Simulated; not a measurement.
# 8 Cl2 in a periodic box: molecular dynamics, part 2 of 2

The plan is to see how the packed molecules move, order and perhaps react. The start is relaxed first. Runs: 300 steps of 3 fs under a Langevin thermostat at 400 K; 200 steps of 2 fs under a Nosé-Hoover thermostat at 400 K. The molecules were packed at random to 1.57 g/cm³.

DFT PBE, plane waves, PAW, scalar-relativistic, no spin polarisation.

## 7. Snapshots as a file

Extended XYZ, with forces in eV/Å:

```xyz
16
Lattice="8.434 0.000 0.000 0.000 8.434 0.000 0.000 0.000 8.434" Properties=species:S:1:pos:R:3:forces:R:3 pbc="T T T" time_fs=150.0 T=338 dE=0.5099
Cl    8.805    1.308    2.873    0.013   -0.385   -0.636
Cl    8.683    0.737    0.831   -0.305    0.523    0.379
Cl    5.082    3.338    3.563    0.123   -0.320    0.235
Cl    3.301    2.402    3.466    0.064   -0.048    0.166
Cl    0.848    3.242    6.270    0.061    0.014   -0.156
Cl    0.457    1.399    5.572   -0.046   -0.020    0.279
Cl    3.945    6.516    4.929    0.047   -0.130   -0.467
Cl    4.054    6.283    2.829   -0.101    0.487    0.378
Cl    7.848    5.361    1.241   -0.288   -0.173   -0.403
Cl    6.639    4.388   -0.117    0.267    0.238    0.634
Cl    4.054    1.967    9.207   -0.340    0.003    0.616
Cl    4.904    2.227    7.451    0.263   -0.047   -1.157
Cl    2.117    7.411    8.447    0.513   -0.059    0.064
Cl    3.903    6.419    8.050   -0.199   -0.067    0.029
Cl    0.770    6.330    4.929    0.227    0.293    0.089
Cl   -1.160    6.966    5.098   -0.300   -0.310   -0.051
16
Lattice="8.434 0.000 0.000 0.000 8.434 0.000 0.000 0.000 8.434" Properties=species:S:1:pos:R:3:forces:R:3 pbc="T T T" time_fs=300.0 T=324 dE=0.3616
Cl    9.055    1.260    2.577   -0.018   -0.065    0.332
Cl    8.398    0.672    0.771    0.052    0.051   -0.411
Cl    5.619    2.856    3.800    2.675    0.855    0.284
Cl    3.847    2.293    3.440   -2.721   -0.908   -0.154
Cl    0.998    3.299    6.104   -0.116   -0.966   -0.567
Cl    0.910    1.216    5.614   -0.036    0.876    0.384
Cl    3.913    6.296    4.846    0.074    0.075   -0.135
Cl    3.935    6.569    2.790   -0.005   -0.262    0.287
Cl    7.833    5.399    1.036   -0.097   -0.070   -0.036
Cl    6.616    4.136    0.026    0.085    0.112    0.023
Cl    3.980    2.041    9.010    0.247   -0.021   -0.177
Cl    4.883    2.060    7.191   -0.285   -0.043    0.048
Cl    2.148    7.106    8.169    0.261    0.078    0.132
Cl    3.854    5.996    7.960   -0.035    0.194    0.060
Cl    0.635    6.296    5.357    0.564    0.137   -0.038
Cl   -1.354    6.287    5.054   -0.644   -0.043   -0.031
16
Lattice="8.434 0.000 0.000 0.000 8.434 0.000 0.000 0.000 8.434" Properties=species:S:1:pos:R:3:forces:R:3 pbc="T T T" time_fs=450.0 T=404 dE=0.2552
Cl    8.954    1.400    2.311    0.103    0.122    1.206
Cl    8.774    1.100    0.373    0.051   -0.431   -0.843
Cl    5.738    2.879    3.641   -0.149   -0.080    0.048
Cl    4.081    1.718    3.604    0.292    0.243    0.063
Cl    0.883    2.939    6.199    0.105   -0.114   -0.577
Cl    1.056    0.909    5.881   -0.278    0.258   -0.106
Cl    4.020    6.601    4.593    0.407   -0.279   -0.193
Cl    4.356    6.463    2.493   -0.194   -0.021    0.705
Cl    7.981    5.399    1.196   -0.604   -0.578   -0.643
Cl    6.729    4.295   -0.036    0.593    0.649    0.659
Cl    4.298    1.929    9.066   -0.100   -0.075    0.221
Cl    4.564    1.930    7.057    0.004    0.045   -0.267
Cl    2.441    7.438    8.467    0.227   -0.044   -0.180
Cl    4.232    6.439    8.233   -0.344    0.049   -0.071
Cl    0.782    5.927    5.351    0.318    0.250    0.087
Cl   -1.209    6.255    5.222   -0.431    0.005   -0.110
16
Lattice="8.434 0.000 0.000 0.000 8.434 0.000 0.000 0.000 8.434" Properties=species:S:1:pos:R:3:forces:R:3 pbc="T T T" time_fs=600.0 T=509 dE=0.0457
Cl    9.091    1.273    2.518    0.036   -0.059    0.311
Cl    9.019    1.332    0.486   -0.058   -0.165   -0.341
Cl    5.956    2.716    3.499    0.721    0.443    0.094
Cl    4.300    1.649    3.541   -0.699   -0.198    0.021
Cl    1.024    3.297    5.412   -0.337   -0.596    0.239
Cl    0.741    1.159    5.547    0.158    0.763   -0.141
Cl    4.322    6.284    4.762   -0.293    0.046    0.208
Cl    4.177    6.519    2.727    0.032   -0.249   -0.086
Cl    8.153    5.235    1.209   -0.302    0.069   -0.175
Cl    6.390    4.657    0.392    0.529   -0.020    0.144
Cl    4.290    2.254    8.976    0.004   -0.173   -0.691
Cl    4.583    2.365    6.918   -0.195   -0.166    0.586
Cl    2.223    7.642    8.405    0.814   -0.434   -0.320
Cl    3.890    6.310    8.022   -0.584    0.653    0.399
Cl    0.630    6.326    5.538   -0.238   -0.179   -0.379
Cl   -1.445    6.125    5.143    0.410    0.265    0.130
16
Lattice="8.434 0.000 0.000 0.000 8.434 0.000 0.000 0.000 8.434" Properties=species:S:1:pos:R:3:forces:R:3 pbc="T T T" time_fs=750.0 T=425 dE=0.2113
Cl    9.094    1.154    2.795   -0.030    0.088    0.281
Cl    8.994    1.099    0.761   -0.077   -0.125   -0.395
Cl    5.757    2.770    3.477    0.513    0.232    0.008
Cl    4.166    1.612    3.686   -0.506   -0.304   -0.130
Cl    0.669    3.497    5.748    0.090   -0.137   -0.202
Cl    0.643    1.426    5.696    0.040    0.016    0.061
Cl    4.125    6.426    5.187   -0.044   -0.121    0.443
Cl    4.258    5.915    3.230   -0.050    0.269   -0.445
Cl    8.182    4.873    1.341    0.777   -0.029    0.411
Cl    6.455    5.137    0.431   -0.317   -0.225   -0.169
Cl    4.266    2.140    8.654   -0.055   -0.095    0.391
Cl    4.814    2.681    6.816    0.080    0.017   -0.299
Cl    2.263    7.442    8.568    0.910   -0.308   -0.078
Cl    4.080    6.343    8.213   -1.227    0.683    0.104
Cl    0.772    6.455    5.289   -0.484    0.082    0.406
Cl   -1.324    6.554    5.580    0.381   -0.043   -0.388
16
Lattice="8.434 0.000 0.000 0.000 8.434 0.000 0.000 0.000 8.434" Properties=species:S:1:pos:R:3:forces:R:3 pbc="T T T" time_fs=900.0 T=420 dE=0.2074
Cl    9.305    1.243    2.557   -0.014   -0.027    0.702
Cl    9.031    1.122    0.584   -0.221    0.252   -0.649
Cl    6.216    1.963    3.829   -1.343    0.308   -0.422
Cl    4.205    2.528    3.433    1.375   -0.553    0.325
Cl    0.842    3.501    5.297    0.009    0.554    0.263
Cl    0.567    1.574    5.858    0.153   -0.638   -0.333
Cl    4.418    6.168    5.559   -0.168    0.318   -0.541
Cl    4.388    6.027    3.467   -0.090    0.222    0.042
Cl    8.486    5.418    1.177   -0.217    0.010   -0.105
Cl    6.821    4.789    0.228    0.227   -0.023    0.114
Cl    4.674    2.092    8.603   -0.047    0.137    0.042
Cl    4.556    3.010    6.805   -0.051   -0.173    0.055
Cl    2.581    7.694    8.445    0.138   -0.018    0.094
Cl    4.343    6.639    8.373    0.049   -0.308    0.108
Cl    0.844    6.464    5.186   -0.375    0.034    0.089
Cl   -1.261    6.478    5.248    0.574   -0.095    0.215
```

On run 1: Against a set 400 K the second half averages 435 K with a spread of 65 K (in equilibrium 16 atoms would scatter by about 82 K, over a far longer run). Over the second half Cl atoms stand 0.7 Å (root mean square) from where they began, and the farthest move is 1.6 Å.

## 8. Run 2

200 steps of 2 fs under a Nosé-Hoover thermostat at 400 K, starting from the last frame of an earlier run, at rest.

Input file input.yaml:

```yaml
accuracy: low
crystal:
  lattice:
    - [8.434327, 0.0, 0.0]
    - [0.0, 8.434327, 0.0]
    - [0.0, 0.0, 8.434327]
  atoms:
    - { symbol: Cl, position: [1.10324936, 0.14736928, 0.30315553] }
    - { symbol: Cl, position: [1.07078526, 0.13298142, 0.06917666] }
    - { symbol: Cl, position: [0.73693801, 0.2326927, 0.45395436] }
    - { symbol: Cl, position: [0.49852325, 0.29969902, 0.40700211] }
    - { symbol: Cl, position: [0.09985037, 0.41512997, 0.62801184] }
    - { symbol: Cl, position: [0.06724404, 0.18664917, 0.69449937] }
    - { symbol: Cl, position: [0.52385779, 0.73128233, 0.65912825] }
    - { symbol: Cl, position: [0.52028257, 0.71461243, 0.41100959] }
    - { symbol: Cl, position: [1.00612258, 0.64242593, 0.13949578] }
    - { symbol: Cl, position: [0.8086799, 0.56776406, 0.02701234] }
    - { symbol: Cl, position: [0.55415365, 0.24801601, 1.01999206] }
    - { symbol: Cl, position: [0.54016147, 0.35685425, 0.80682702] }
    - { symbol: Cl, position: [0.30604485, 0.91219693, 1.00121758] }
    - { symbol: Cl, position: [0.51485515, 0.78718995, 0.9926873] }
    - { symbol: Cl, position: [0.10008415, 0.7664408, 0.61486331] }
    - { symbol: Cl, position: [-0.14945676, 0.76800472, 0.62217126] }
basis:
  ecutwfc: 420.0
kpoints:
  mp_grid: { grid: [1, 1, 1] }
hamiltonian:
  xc: pbe
scf:
  occupations: { method: fermi_dirac, width: 0.05 }
  lower_state_search: "off"
  max_iter: 66
md:
  timestep: 2
  n_steps: 200
  ensemble: nvt_nose_hoover
  temperature: 400.0
  initial_velocities: zero
  seed: 532124
  nose_hoover: { tau: 100.0, chain_length: 1 }
```

Started as:

```sh
> dft run input.yaml --threads 1 --pin off --max-ram 3072MiB --backend cpu --events-out ev --progress --plain --runs-dir out
```

The program printed, cut to the lines that bear on the results:

```text
Warning: md: disabling space-group detection — thermal motion breaks the input geometry's symmetry, so no spatial operation reduces the k-mesh or symmetrises the density; time reversal is kept, so that k and −k are solved as one point where they differ and the mesh holds both, and exact [...]
Warning: RAYON_NUM_THREADS=1 ignored (pool sized by the plan → 1); use --threads N
[...]
Pseudopotentials: kind: paw
Pseudopotential: Cl, paw, valence charge 7, recommended cutoff 420 eV (normal), Cl.paw
Functional definition: PBE
[...]
Crystal: 16 atoms, lattice volume = 600.000 Å³
[...]
md step     8: t =    16.00 fs  T =    87.1 K  F+E_penalty+E_count = -17272.25458566 eV  E_kin = 0.168888 eV  conserved = -17272.08809662 eV  (3 SCF iters)
[...]
md step    12: t =    24.00 fs  T =    99.7 K  F+E_penalty+E_count = -17272.27348394 eV  E_kin = 0.193276 eV  conserved = -17272.08799995 eV  (3 SCF iters)
[...]
md step    16: t =    32.00 fs  T =    89.4 K  F+E_penalty+E_count = -17272.24580629 eV  E_kin = 0.173296 eV  conserved = -17272.08702029 eV  (3 SCF iters)
md step    17: t =    34.00 fs  T =    97.1 K  F+E_penalty+E_count = -17272.25879156 eV  E_kin = 0.188282 eV  conserved = -17272.08701329 eV  (3 SCF iters)
```

## 9. The log goes on: dynamics from the last frame of the run before

The log, continued, cut to the lines that bear on the results:

```text
md step    18: t =    36.00 fs  T =   110.8 K  F+E_penalty+E_count = -17272.28317169 eV  E_kin = 0.214863 eV  conserved = -17272.08715669 eV  (3 SCF iters)
[...]
md step    32: t =    64.00 fs  T =   282.1 K  F+E_penalty+E_count = -17272.52417183 eV  E_kin = 0.546974 eV  conserved = -17272.08734187 eV  (3 SCF iters)
[...]
  atom   4  Cl    -1.32218717    -0.05792001     0.01637490
  atom   5  Cl     0.06849943     0.66561552    -0.29165251
  atom   6  Cl    -0.10213011    -0.70161762     0.46734357
  atom   7  Cl     0.13932623     0.24617688    -0.58704276
  atom   8  Cl    -0.14409761     0.07918884     0.26212255
[...]
--- MD trajectory: 200 steps, t = 0.0 → 400.0 fs ---
  final state: T = 445.2 K   F+E_penalty+E_count = -17272.25866626 eV   E_kin = 0.863277 eV
  conserved energy: peak-to-peak 1.915e-3 eV (1.197e-4 eV/atom) over 400.0 fs
```

Wall time 5.6 min (1 thread of Arm Neoverse V2, shared host); peak memory 0.5 GiB.

## 10. The trajectory

One step in 8; energies are changes from step 0; msd is the mean square displacement from the start, the centre of mass held:

```tsv
time (fs)	T (K)	potential energy change (meV/atom)	conserved energy change (meV/atom)	msd Cl (Å²)
0.0	0	0.0	0.00	0.000
16.0	87	-10.5	-0.06	0.000
32.0	89	-9.9	0.01	0.004
48.0	230	-25.0	-0.06	0.008
64.0	282	-27.3	-0.01	0.021
80.0	394	-35.3	-0.03	0.046
96.0	438	-33.0	0.00	0.086
112.0	519	-35.2	-0.05	0.139
128.0	524	-27.9	0.00	0.203
144.0	545	-23.6	-0.01	0.275
160.0	565	-20.1	-0.02	0.350
176.0	501	-7.8	0.02	0.424
192.0	515	-6.3	-0.02	0.486
208.0	478	0.7	0.02	0.537
224.0	511	-1.6	0.00	0.573
240.0	499	0.8	-0.03	0.599
256.0	469	4.5	-0.02	0.622
272.0	429	9.2	0.01	0.647
288.0	401	12.2	0.02	0.665
304.0	486	1.2	-0.04	0.673
320.0	432	6.8	0.05	0.680
336.0	526	-6.2	-0.03	0.694
352.0	477	-2.7	0.01	0.712
368.0	519	-10.9	0.00	0.730
384.0	515	-14.7	-0.02	0.754
400.0	445	-10.7	-0.01	0.787
```

time (fs), T (K) and a bar:
```
      0.0          0 
     18.0         96 #####
     34.0         97 #####
     52.0        251 #############
     70.0        311 #################
     86.0        437 #######################
    104.0        459 ########################
    122.0        530 ############################
    140.0        537 #############################
    156.0        564 ##############################
    174.0        509 ###########################
    192.0        515 ###########################
    208.0        478 #########################
    226.0        517 ###########################
    244.0        466 #########################
    260.0        486 ##########################
    278.0        392 #####################
    296.0        454 ########################
    314.0        435 #######################
    330.0        511 ###########################
    348.0        487 ##########################
    366.0        508 ###########################
    382.0        529 ############################
    400.0        445 ########################
```

Pair distribution over the second half of the run:

```tsv
r (Å)	g Cl–Cl
0.68	0.00
0.84	0.00
1.00	0.00
1.16	0.00
1.32	0.00
1.48	0.00
1.64	0.00
1.80	0.03
1.96	2.04
2.12	2.58
2.28	0.07
2.44	0.00
2.60	0.20
2.76	0.51
2.92	0.54
3.08	0.40
3.24	0.68
3.40	0.85
3.56	1.56
3.72	1.98
3.88	1.44
4.04	1.11
```

First peaks of g(r) (not always the tallest), and, where a minimum follows, the mean number of second-named atoms round a first-named one up to the next minimum:

```tsv
pair	peak (Å)	height	minimum (Å)	neighbours
Cl–Cl	2.04	3.8	2.36	1.0
```

## 11. Snapshots as a file

Positions (Å) and forces (eV/Å):

```xyz
16
Lattice="8.434 0.000 0.000 0.000 8.434 0.000 0.000 0.000 8.434" Properties=species:S:1:pos:R:3:forces:R:3 pbc="T T T" time_fs=66.0 T=290 dE=-0.4425
Cl    9.224    1.212    2.592   -0.082    0.162    0.284
Cl    8.994    1.270    0.563    0.069   -0.030   -0.269
Cl    6.250    1.912    3.740   -1.409    0.323   -0.355
Cl    4.191    2.451    3.468    1.469   -0.491    0.242
Cl    0.818    3.557    5.506    0.080   -0.132   -0.029
Cl    0.710    1.478    5.604    0.113    0.045   -0.049
Cl    4.336    6.335    5.416    0.037    0.012   -0.307
Cl    4.341    6.150    3.335   -0.022    0.205    0.045
Cl    8.469    5.473    1.175   -0.233    0.009   -0.144
Cl    6.845    4.726    0.238    0.232   -0.029    0.174
Cl    4.647    2.158    8.669   -0.096    0.214    0.006
Cl    4.518    2.925    6.791   -0.034   -0.239    0.022
Cl    2.666    7.674    8.498   -0.004   -0.026    0.058
Cl    4.342    6.492    8.438   -0.021   -0.050    0.077
Cl    0.885    6.459    5.254   -0.352   -0.037    0.244
Cl   -1.219    6.439    5.358    0.252    0.064    0.001
16
Lattice="8.434 0.000 0.000 0.000 8.434 0.000 0.000 0.000 8.434" Properties=species:S:1:pos:R:3:forces:R:3 pbc="T T T" time_fs=134.0 T=527 dE=-0.4089
Cl    9.027    1.369    2.608    0.257    0.267   -0.272
Cl    9.041    1.446    0.517   -0.027   -0.266    0.205
Cl    6.343    1.760    3.411   -1.272    0.323   -0.082
Cl    4.198    2.243    3.590    1.456   -0.297   -0.137
Cl    0.871    3.417    5.764    0.143    0.031   -0.467
Cl    1.039    1.413    5.252   -0.307   -0.051    0.747
Cl    4.211    6.611    5.055    0.032   -0.118    0.294
Cl    4.255    6.533    2.994    0.131   -0.223    0.135
Cl    8.393    5.677    1.119   -0.211   -0.157   -0.237
Cl    6.929    4.488    0.358    0.140    0.176    0.342
Cl    4.477    2.478    8.823   -0.148    0.011   -0.331
Cl    4.405    2.528    6.742    0.004   -0.149    0.232
Cl    2.806    7.621    8.647   -0.065    0.037   -0.086
Cl    4.312    6.230    8.642   -0.035    0.271   -0.103
Cl    0.876    6.429    5.596    0.267    0.023   -0.117
Cl   -1.167    6.465    5.527   -0.363    0.122   -0.125
16
Lattice="8.434 0.000 0.000 0.000 8.434 0.000 0.000 0.000 8.434" Properties=species:S:1:pos:R:3:forces:R:3 pbc="T T T" time_fs=200.0 T=492 dE=-0.0342
Cl    9.114    1.771    2.486    0.205   -0.512   -0.575
Cl    9.135    1.371    0.439    0.133    0.136    0.375
Cl    6.345    1.626    2.930   -0.767    0.259    0.656
Cl    4.405    1.988    3.675    0.623   -0.131   -0.559
Cl    1.094    3.348    5.615   -0.099   -0.444    0.119
Cl    1.106    1.214    5.591   -0.275    0.661    0.139
Cl    4.139    6.815    4.907    0.121   -0.046    0.854
Cl    4.311    6.725    2.892    0.099   -0.410    0.009
Cl    8.245    5.889    0.906   -0.097   -0.299    0.017
Cl    7.009    4.281    0.753    0.034    0.471   -0.037
Cl    4.107    2.819    8.695   -0.018   -0.202    0.256
Cl    4.301    1.935    6.898    0.222    0.133   -0.284
Cl    2.823    7.661    8.698    0.004   -0.065   -0.107
Cl    4.265    6.195    8.703   -0.162    0.411   -0.409
Cl    0.793    6.450    5.851    0.928    0.037   -0.318
Cl   -1.176    6.621    5.609   -0.952    0.003   -0.134
16
Lattice="8.434 0.000 0.000 0.000 8.434 0.000 0.000 0.000 8.434" Properties=species:S:1:pos:R:3:forces:R:3 pbc="T T T" time_fs=266.0 T=473 dE=0.0632
Cl    9.468    1.793    2.303   -0.229   -0.464   -0.141
Cl    9.306    1.333    0.268   -0.260    0.400    0.639
Cl    6.361    1.575    2.724   -0.369    0.115    0.300
Cl    4.477    1.765    3.511    0.354    0.023   -0.348
Cl    1.237    3.229    5.574   -0.248    0.187    0.426
Cl    0.889    1.251    6.050    0.110   -0.080   -0.861
Cl    4.266    6.874    5.221    0.008   -0.339    0.352
Cl    4.430    6.515    3.221   -0.108   -0.001   -0.304
Cl    8.111    5.984    0.687   -0.130   -0.271    0.138
Cl    7.000    4.353    1.183    0.170    0.291   -0.085
Cl    3.727    2.849    8.461    0.229    0.236    0.186
Cl    4.408    1.584    7.082    0.325    0.091   -0.319
Cl    2.655    7.798    8.649    0.298   -0.404   -0.004
Cl    4.223    6.454    8.404   -0.229    0.216    0.188
Cl    0.750    6.611    5.676    0.370    0.085   -0.056
Cl   -1.291    6.740    5.631   -0.292   -0.085   -0.111
16
Lattice="8.434 0.000 0.000 0.000 8.434 0.000 0.000 0.000 8.434" Properties=species:S:1:pos:R:3:forces:R:3 pbc="T T T" time_fs=334.0 T=525 dE=-0.0939
Cl    9.598    1.469    2.365   -0.528    0.160    0.044
Cl    9.168    1.491    0.329    0.033   -0.316    0.357
Cl    6.446    1.600    2.696   -0.187    0.013    0.208
Cl    4.450    1.608    3.134    0.161    0.002   -0.202
Cl    1.084    3.324    5.885   -0.239    0.275   -0.298
Cl    0.792    1.282    5.743    0.260    0.121   -0.078
Cl    4.415    6.540    5.617   -0.278    0.015   -0.493
Cl    4.417    6.297    3.541   -0.078    0.050   -0.062
Cl    7.979    6.010    0.557   -0.176   -0.167    0.205
Cl    7.023    4.537    1.580    0.232    0.110   -0.173
Cl    3.720    2.900    8.193    0.174    0.280    0.121
Cl    4.763    1.553    7.167    0.215   -0.038   -0.175
Cl    2.530    7.789    8.587    0.459   -0.145   -0.272
Cl    4.243    6.694    8.288   -0.216   -0.131    0.545
Cl    0.760    6.871    5.404   -0.412   -0.207    0.261
Cl   -1.371    6.744    5.559    0.581   -0.021    0.012
16
Lattice="8.434 0.000 0.000 0.000 8.434 0.000 0.000 0.000 8.434" Properties=species:S:1:pos:R:3:forces:R:3 pbc="T T T" time_fs=400.0 T=445 dE=-0.1715
Cl    9.248    1.327    2.623    0.204    0.328   -0.093
Cl    8.986    1.394    0.581    0.134   -0.173   -0.247
Cl    6.420    1.609    2.860    0.954   -0.025    0.145
Cl    4.460    1.484    2.636   -1.322   -0.058    0.016
Cl    0.716    3.506    5.873    0.069    0.666   -0.292
Cl    0.931    1.570    5.366   -0.102   -0.702    0.467
Cl    4.309    6.221    5.710    0.139    0.246   -0.587
Cl    4.305    6.152    3.612   -0.144    0.079    0.262
Cl    7.795    6.038    0.535   -0.135   -0.139    0.222
Cl    7.168    4.651    1.879    0.159    0.098   -0.226
Cl    4.043    3.096    7.941   -0.005    0.064   -0.052
Cl    5.201    1.657    7.172    0.061   -0.021   -0.039
Cl    2.623    7.768    8.374    0.323   -0.125    0.398
Cl    4.300    6.608    8.610   -0.337   -0.005   -0.158
Cl    0.809    6.929    5.371   -0.629   -0.333    0.124
Cl   -1.298    6.701    5.501    0.632    0.100    0.059
```

Reading of run 2. Against a set 400 K the second half averages 477 K with a spread of 39 K (in equilibrium 16 atoms would scatter by about 84 K, over a far longer run). The conserved energy strays from its start by at most 0.07 meV/atom, 0.1 % of the mean kinetic energy, so a step of 2 fs is short enough over this time. Over the second half Cl atoms stand 0.8 Å (root mean square) from where they began, and the farthest move is 1.7 Å.

## 12. Results

This closing draws on all 2 parts.

```
                                     quantity                                    value
                      relaxation of the start                 12 moves, 2.382 eV lower
                                run 1: length                        300 steps of 3 fs
      run 1: temperature, first and last step                            375 and 420 K
              run 1: temperature, second half            mean 435 K, from 326 to 645 K
         run 1: potential energy, second half  +13 meV/atom from this run's first step
 run 1: mean square displacement, second half                              Cl 0.474 Å²
                                run 2: length                        200 steps of 2 fs
      run 2: temperature, first and last step                              0 and 445 K
              run 2: temperature, second half            mean 477 K, from 384 to 548 K
         run 2: potential energy, second half   -1 meV/atom from this run's first step
run 2: largest change of the conserved energy                            0.07 meV/atom
 run 2: mean square displacement, second half                              Cl 0.662 Å²
```

**Reading.** Mean temperatures of the second halves: 435 K, 477 K. In the last run: over the second half Cl atoms stand 0.8 Å (root mean square) from where they began, and the farthest move is 1.7 Å. A run of 400 fs with 16 atoms shows the motion but fixes no equilibrium value. Accuracy level and mesh were kept low to afford the steps.
